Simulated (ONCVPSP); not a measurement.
# An ONCV potential for Re, from input to tests

Do these settings give a usable potential? It is generated, then checked for transferability, scattering, ghosts and hardness.

Method: ONCVPSP 4.0.1, LDA (Perdew-Wang 92), scalar-relativistic.

## (1) The design

The settings as typed:

```
element                 : rhenium (Re, Z = 75)
type                    : optimised norm-conserving Vanderbilt (ONCV)
frozen core             : [Kr] 4d10 4f14
valence charge          : 15
reference configuration : 5s2 5p6 5d5 6s2
partial waves           : 5s+6s: rc 1.60 bohr, ncon 3, nbas 7, qcut 9.4 1/bohr, 2 projectors; 5p: rc 1.20 bohr, ncon 4, nbas 8, qcut 6.4 1/bohr, 2 projectors, debl 1.6 Ha; 5d: rc 2.70 bohr, ncon 4, nbas 9, qcut 6.2 1/bohr, 2 projectors, debl 0.8 Ha
local potential         : polynomial inside 1.20 bohr (lpopt 3, dvloc0 4 Ha)
core correction         : not asked for
```

An earlier all-electron run gives the scale for the radii.

All-electron outer shells of the reference configuration (LDA (PZ), scalar-relativistic, ld1.x):

```
shell  level (eV)  outermost node (bohr)  outermost maximum (bohr)
   5s      -85.51                   0.52                      0.93
   5p      -47.21                   0.56                      1.06
   4f      -42.60                      –                      0.41
   6s       -6.16                   1.24                      2.54
   5d       -5.57                   0.62                      1.43
   6p       -1.44                   1.48                      3.61
```

## (2) Generation

The input, Re.dat:

```
# ATOM AND REFERENCE CONFIGURATION
# atsym  z   nc   nv     iexc    psfile
  Re 75.00   10    4  -001012      upf
#
#   n    l    f
    1    0    2.00
    2    0    2.00
    2    1    6.00
    3    0    2.00
    3    1    6.00
    3    2   10.00
    4    0    2.00
    4    1    6.00
    4    2   10.00
    4    3   14.00
    5    0    2.00
    5    1    6.00
    5    2    5.00
    6    0    2.00
#
# PSEUDOPOTENTIAL AND OPTIMIZATION
# lmax
    2
#
#   l,   rc,      ep,       ncon, nbas, qcut
    0    1.60    0.00    3    7    9.40
    1    1.20    0.00    4    8    6.40
    2    2.70    0.00    4    9    6.20
#
# LOCAL POTENTIAL
# lloc, lpopt,  rc(5),   dvloc0
    4    3    1.20    4.00
#
# VANDERBILT-KLEINMAN-BYLANDER PROJECTORs
# l, nproj, debl
    0    2    0.40
    1    2    1.60
    2    2    0.80
#
# MODEL CORE CHARGE
# icmod, fcfact, rcfact
    0    0.00    0.00
#
# LOG DERIVATIVE ANALYSIS
# epsh1, epsh2, depsh
   -5.00    5.00    0.04
#
# OUTPUT GRID
# rlmax, drl
    6.00    0.01
#
# TEST CONFIGURATIONS
# ncnf
    4
# nvcnf
#   n    l    f
    4
    5    0    2.00
    5    1    6.00
    5    2    5.00
    6    0    1.00
#
    4
    5    0    2.00
    5    1    6.00
    5    2    5.00
    6    0    0.00
#
    4
    5    0    2.00
    5    1    6.00
    5    2    4.00
    6    0    0.00
#
    4
    5    0    2.00
    5    1    6.00
    5    2    5.00
    6    0    1.50
#
```

On the command line:

```console
oncvpsp.x < Re.dat > Re.out
```

The output, Re.out (without the consistency checks and plot data):

```text
ONCVPSP  (Optimized Norm-Conservinng Vanderbilt PSeudopotential)
scalar-relativistic version 4.0.1

#   n    l    f        energy (Ha)
    1    0    2.00    -2.6315399E+03
    2    0    2.00    -4.5630291E+02
    2    1    6.00    -3.9834090E+02
    3    0    2.00    -1.0562502E+02
    3    1    6.00    -8.8537637E+01
    3    2   10.00    -6.9139368E+01
    4    0    2.00    -2.2017521E+01
    4    1    6.00    -1.6410783E+01
    4    2   10.00    -9.3774643E+00
    4    3   14.00    -1.5652991E+00
    5    0    2.00    -3.1423673E+00
    5    1    6.00    -1.7349986E+00
    5    2    5.00    -2.0471244E-01
    6    0    2.00    -2.2617256E-01

Reference configufation results
  iterations    27
  all-electron total energy (Ha)   -1.66826024D+04

Begin loop to  construct optimized pseudo wave functions
and semi-local pseudopoentials for all angular momenta

Calculating optimized projector #   1

 for l=   0

    Fraction of norm inside rc  0.937105
    Optimizing pswf for qcut=   9.39 a_B^-1,  ecut=  44.12 Ha
    Residual kinetic energy error=  1.01D-07 Ha

    Energy error per electron        Cutoff
         Ha          eV             Ha
         0.01000     0.27211       22.79
         0.00100     0.02721       28.69
         0.00010     0.00272       33.50
         0.00001     0.00027       37.41

Calculating optimized projector #   2

 for l=   0

    Fraction of norm inside rc  0.056197
    Optimizing pswf for qcut=   9.39 a_B^-1,  ecut=  44.12 Ha
    Residual kinetic energy error=  2.50D-08 Ha

    Energy error per electron        Cutoff
         Ha          eV             Ha
         0.01000     0.27211       17.98
         0.00100     0.02721       25.15
         0.00010     0.00272       30.86
         0.00001     0.00027       35.51

WARNING wellstate: negative energy specified for n= 6 l=  1
WARNING scattering state with energy  0.25000000
WARNING will be used for the first projector

   Wellstate for l =  1  n =  6
     eigenvalue =   0.2500
     asymptotic potential =   0.7500
     half-point radius =  3.6188

Calculating optimized projector #   1

 for l=   1

    Fraction of norm inside rc  0.536187
    Optimizing pswf for qcut=   6.42 a_B^-1,  ecut=  20.58 Ha
    Residual kinetic energy error=  1.23D-02 Ha

    Energy error per electron        Cutoff
         Ha          eV             Ha
         0.01000     0.27211       22.05
         0.00100     0.02721      117.67
         0.00010     0.00272      144.25
         0.00001     0.00027      190.78

Calculating optimized projector #   2

 for l=   1

    Fraction of norm inside rc  0.066392
    Optimizing pswf for qcut=   6.42 a_B^-1,  ecut=  20.58 Ha
    Residual kinetic energy error=  3.11D-03 Ha

    Energy error per electron        Cutoff
         Ha          eV             Ha
         0.01000     0.27211       10.09
         0.00100     0.02721       27.51
         0.00010     0.00272      119.79
         0.00001     0.00027      191.12

   Wellstate for l =  2  n =  7
     eigenvalue =   0.5953
     asymptotic potential =   1.0953
     half-point radius =  7.9393

Calculating optimized projector #   1

 for l=   2

    Fraction of norm inside rc  0.837599
    Optimizing pswf for qcut=   6.20 a_B^-1,  ecut=  19.21 Ha
    Residual kinetic energy error=  6.36D-08 Ha

    Energy error per electron        Cutoff
         Ha          eV             Ha
         0.01000     0.27211        9.70
         0.00100     0.02721       12.42
         0.00010     0.00272       14.52
         0.00001     0.00027       16.12

Calculating optimized projector #   2

 for l=   2

    Fraction of norm inside rc  0.095365
    Optimizing pswf for qcut=   6.20 a_B^-1,  ecut=  19.21 Ha
    Residual kinetic energy error=  8.97D-08 Ha

    Energy error per electron        Cutoff
         Ha          eV             Ha
         0.01000     0.27211        8.47
         0.00100     0.02721       11.60
         0.00010     0.00272       14.13
         0.00001     0.00027       16.04

Construct Vanderbilt / Kleinmman-Bylander projectors

B matrix Hermiticity error, ll=   0
   1   2    4.2506E-04

  Orthonormal projector coefficients  1.1016E+01  4.4278E-01

B matrix Hermiticity error, ll=   1
   1   2    3.0324E-04

  Orthonormal projector coefficients  1.5020E+01  3.9362E+00

B matrix Hermiticity error, ll=   2
   1   2   -5.1563E-05

  Orthonormal projector coefficients  2.1906E+00 -4.1505E-01

Pseudoatom total energy  -78.728837

Diagnostic tests using Vanderbilt-Kleinman-Bylander pseudopotentials
  1 or more projectors used as specified by nproj input data

   l    rcore       rmatch      e in        delta e   norm test  slope test

   0   1.6007622   1.6493648  -3.1423673   0.0000147   1.0002043   1.0001997
   0   1.6007622   1.6493648  -0.2261726   0.0000090   1.0000730   1.0000421

   1   1.2012233   1.2376950  -1.7349986  -0.0000225   1.0001802   1.0002335
   1   1.2012233   1.2376950   0.2500000   0.0000186   1.0004675   1.0004675

   2   2.7098741   2.7921518  -0.2047124  -0.0000009   1.0000715   1.0000749
   2   2.7098741   2.7921518   0.5952876   0.0000038   1.0001290   1.0001290

 Testing for bound ghosts
   n   l    E NL Schr. Eq   E Basis Diag.   E Cutoff

   1   0       -3.142353       -3.142342     74.28
   2   0       -0.226164       -0.164490     74.28

   2   1       -1.735021       -1.733795    209.19

   3   2       -0.204713       -0.204588     60.45

 Testing for highly-localized positive-energy ghosts
       l    <radius>/rc     E Basis Diag.   E Cutoff

       0        0.992526       13.029265     74.28  WARNING - GHOST(+)

Test configuration 0

   n   l     f        eae           eps        diff
   1   0  2.0000-2631.53986950
   2   0  2.0000 -456.30290666
   2   1  6.0000 -398.34090287
   3   0  2.0000 -105.62502187
   3   1  6.0000  -88.53763731
   3   2 10.0000  -69.13936843
   4   0  2.0000  -22.01752070
   4   1  6.0000  -16.41078322
   4   2 10.0000   -9.37746428
   4   3 14.0000   -1.56529910
   5   0  2.0000   -3.14236727   -3.14235262    1.47D-05
   5   1  6.0000   -1.73499862   -1.73502115   -2.25D-05
   5   2  5.0000   -0.20471244   -0.20471330   -8.57D-07
   6   0  2.0000   -0.22617256   -0.22616357    8.99D-06

    Total energies and differences
      AE_ref= -1.66826024D+04  AE_tst= -1.66826024D+04  dif=  0.00D+00
      PS_ref= -7.87288373D+01  PS_tst= -7.87288373D+01  dif= -1.42D-14
      PSP excitation error=  1.42D-14

Test configuration 1

   n   l     f        eae           eps        diff
   1   0  2.0000-2631.82983985
   2   0  2.0000 -456.59081966
   2   1  6.0000 -398.62888539
   3   0  2.0000 -105.91323188
   3   1  6.0000  -88.82584800
   3   2 10.0000  -69.42741595
   4   0  2.0000  -22.30585992
   4   1  6.0000  -16.69910174
   4   2 10.0000   -9.66569605
   4   3 14.0000   -1.85350065
   5   0  2.0000   -3.43071725   -3.43154049   -8.23D-04
   5   1  6.0000   -2.02387899   -2.02448839   -6.09D-04
   5   2  5.0000   -0.48535890   -0.48556535   -2.06D-04
   6   0  1.0000   -0.47751631   -0.47742873    8.76D-05

    Total energies and differences
      AE_ref= -1.66826024D+04  AE_tst= -1.66822530D+04  dif=  3.49D-01
      PS_ref= -7.87288373D+01  PS_tst= -7.83793527D+01  dif=  3.49D-01
      PSP excitation error= -7.10D-05

Test configuration 2

   n   l     f        eae           eps        diff
   1   0  2.0000-2632.16025490
   2   0  2.0000 -456.91843432
   2   1  6.0000 -398.95660407
   3   0  2.0000 -106.24090346
   3   1  6.0000  -89.15352223
   3   2 10.0000  -69.75492045
   4   0  2.0000  -22.63359971
   4   1  6.0000  -17.02681181
   4   2 10.0000   -9.99328217
   4   3 14.0000   -2.18090058
   5   0  2.0000   -3.75745184   -3.75960353   -2.15D-03
   5   1  6.0000   -2.35028349   -2.35184515   -1.56D-03
   5   2  5.0000   -0.79843369   -0.79892945   -4.96D-04

    Total energies and differences
      AE_ref= -1.66826024D+04  AE_tst= -1.66816403D+04  dif=  9.62D-01
      PS_ref= -7.87288373D+01  PS_tst= -7.77666116D+01  dif=  9.62D-01
      PSP excitation error= -1.45D-04

Test configuration 3

   n   l     f        eae           eps        diff
   1   0  2.0000-2632.65346395
   2   0  2.0000 -457.41342268
   2   1  6.0000 -399.45159152
   3   0  2.0000 -106.73304269
   3   1  6.0000  -89.64567313
   3   2 10.0000  -70.24760405
   4   0  2.0000  -23.12502419
   4   1  6.0000  -17.51826933
   4   2 10.0000  -10.48479333
   4   3 14.0000   -2.67128374
   5   0  2.0000   -4.24066860   -4.24261674   -1.95D-03
   5   1  6.0000   -2.82373108   -2.82503448   -1.30D-03
   5   2  4.0000   -1.22681598   -1.22600338    8.13D-04

    Total energies and differences
      AE_ref= -1.66826024D+04  AE_tst= -1.66806317D+04  dif=  1.97D+00
      PS_ref= -7.87288373D+01  PS_tst= -7.67578710D+01  dif=  1.97D+00
      PSP excitation error= -2.79D-04

Test configuration 4

   n   l     f        eae           eps        diff
   1   0  2.0000-2631.67919311
   2   0  2.0000 -456.44128972
   2   1  6.0000 -398.47931665
   3   0  2.0000 -105.76358057
   3   1  6.0000  -88.67619613
   3   2 10.0000  -69.27784663
   4   0  2.0000  -22.15615068
   4   1  6.0000  -16.54940392
   4   2 10.0000   -9.51604603
   4   3 14.0000   -1.70388386
   5   0  2.0000   -3.28112010   -3.28146798   -3.48D-04
   5   1  6.0000   -1.87411324   -1.87438775   -2.75D-04
   5   2  5.0000   -0.34035550   -0.34045031   -9.48D-05
   6   0  1.5000   -0.34838155   -0.34833187    4.97D-05

    Total energies and differences
      AE_ref= -1.66826024D+04  AE_tst= -1.66824591D+04  dif=  1.43D-01
      PS_ref= -7.87288373D+01  PS_tst= -7.85855341D+01  dif=  1.43D-01
      PSP excitation error= -3.62D-05
```

Run time: 6.3 s. Hardware: 1 thread of Intel Xeon Platinum 8259CL at 2.50GHz, shared host.

The projector energies used in the p channel were -1.735, 0.250 Ha; the program set a typed value aside.

Partial waves on a coarse radial grid (AE all-electron, PS pseudo):

```
r (bohr)    5d AE   5d PS
   0.135   0.2127  0.0032
   0.270  -0.2044  0.0242
   0.405  -0.3426  0.0757
   0.540  -0.1564  0.1618
   0.675   0.1207  0.2769
   0.810   0.3694  0.4078
   0.945   0.5540  0.5374
   1.080   0.6744  0.6493
   1.215   0.7423  0.7318
   1.350   0.7711  0.7796
   1.485   0.7724  0.7939
   1.620   0.7552  0.7809
   1.755   0.7263  0.7491
   1.890   0.6903  0.7066
   2.025   0.6506  0.6601
   2.160   0.6094  0.6138
   2.295   0.5681  0.5696
   2.430   0.5278  0.5281
   2.565   0.4890  0.4890
   2.700   0.4521  0.4521
   2.835   0.4173  0.4173
   2.970   0.3847  0.3846
   3.105   0.3542  0.3542
   3.240   0.3259  0.3259
   3.375   0.2996  0.2996
   3.510   0.2753  0.2752
```

## (3) The configuration tests of the same run

The tests as a table, with energies relative to 5s2 5p6 5d5 6s2.

```tsv
valence configuration	charge	ΔE all-electron (eV)	error AE − PS (meV)
5s2 5p6 5d5 6s1	+1	9.508	-1.9
5s2 5p6 5d5 6s0	+2	26.180	-3.9
5s2 5p6 5d4 6s0	+3	53.625	-7.6
5s2 5p6 5d5 6s1.5	+0.5	3.898	-1.0
```

## (4) Scattering by logarithmic derivatives

Taken from the files of the generation run. The phase is arctan(r·R′/R) of the radial function R, unwrapped, with energies in Ha. A pole is an energy at which the radial function vanishes at the test radius. The pseudo phase is shifted by a multiple of π to meet the all-electron one at the reference energy. Levels narrower than the energy grid can be missing from the poles. The last column is the largest difference on the grid between −0.5 and +0.5 Ha.

```tsv
channel	radius (bohr)	reference (Ha)	poles AE	poles PS	window around the reference with phases within 0.05 rad (Ha)	largest difference near zero (rad)
s	1.62	-0.23	-2.58	-2.58	the whole range	0.000
p	1.22	-1.73	2.84	2.83	the whole range	0.000
d	2.74	-0.20	0.01, 2.88	0.01, 2.91	below 4.2	0.000
```

Phases (rad) along the scan:

| E (Ha) | d AE | d PS | s AE | s PS |
| --- | --- | --- | --- | --- |
| -4.96 | 1.439 | 1.439 | 1.130 | 1.130 |
| -4.48 | 1.431 | 1.431 | 0.973 | 0.973 |
| -4.00 | 1.422 | 1.422 | 0.483 | 0.483 |
| -3.52 | 1.410 | 1.410 | -0.847 | -0.847 |
| -3.04 | 1.395 | 1.395 | -1.397 | -1.397 |
| -2.56 | 1.375 | 1.375 | -1.575 | -1.575 |
| -2.08 | 1.348 | 1.348 | -1.670 | -1.670 |
| -1.60 | 1.304 | 1.304 | -1.740 | -1.740 |
| -1.12 | 1.219 | 1.219 | -1.806 | -1.806 |
| -0.64 | 0.920 | 0.920 | -1.878 | -1.878 |
| -0.16 | -1.322 | -1.322 | -1.970 | -1.970 |
| 0.32 | -1.799 | -1.799 | -2.107 | -2.107 |
| 0.80 | -2.351 | -2.350 | -2.336 | -2.337 |
| 1.28 | -4.034 | -4.032 | -2.760 | -2.761 |
| 1.76 | -4.482 | -4.481 | -3.395 | -3.397 |
| 2.24 | -4.618 | -4.615 | -3.908 | -3.910 |
| 2.72 | -4.693 | -4.689 | -4.189 | -4.191 |
| 3.20 | -4.753 | -4.746 | -4.346 | -4.348 |
| 3.68 | -4.821 | -4.806 | -4.442 | -4.444 |
| 4.16 | -4.946 | -4.900 | -4.507 | -4.510 |
| 4.64 | -5.470 | -5.157 | -4.555 | -4.558 |

## (5) Plane-wave cutoff and ghosts

Read off the output, the cutoffs (Ha) at which the residual kinetic energy of the hardest occupied pseudo-wave falls to 1 and 0.1 mHa per electron: 118 Ha and 144 Ha.

The program's own ghost test: no bound ghost flagged; GHOST(+) flagged for s at 354.5 eV.

Cutoff (Ha) at which the first wave of each channel reaches a given error (Ha per electron):

```
  error     s      p     d
1.0e-02  22.8   22.1   9.7
3.2e-03  25.8   54.6  11.1
1.0e-03  28.7  117.7  12.4
3.2e-04  31.3  133.7  13.5
1.0e-04  33.5  144.3  14.5
3.2e-05  35.7  153.9  15.4
1.0e-05  37.4  190.8  16.1
```

## (6) Summary of results

```
                                                quantity                          value
  cutoffs for 1 and 0.1 mHa per electron, occupied waves              118 Ha and 144 Ha
                                            bound ghosts                     none found
                                          GHOST(+) flags                    s at 355 eV
                            largest test error (AE − PS)  -7.6 meV, for 5s2 5p6 5d4 6s0
largest phase difference near zero energy, channels read                      0.000 rad
                 projector energies reset by the program            p: -1.735, 0.250 Ha
```

**Reading.** The worst unpolarised test, 5s2 5p6 5d4 6s0, is off by 7.6 meV on 53.6 eV; by total energies transferability rates as good. The potential is very hard: the looser tolerance needs 118 Ha. At the looser tolerance the 5p wave is the slowest; 5s needs 29 Ha. The program's ghost test flags no bound state. Near zero energy the phases of the channels with partial waves agree within 0.001 rad. The program also flags highly localised states, GHOST(+) (s). These are tests on the free atom; a crystal test is still owed.
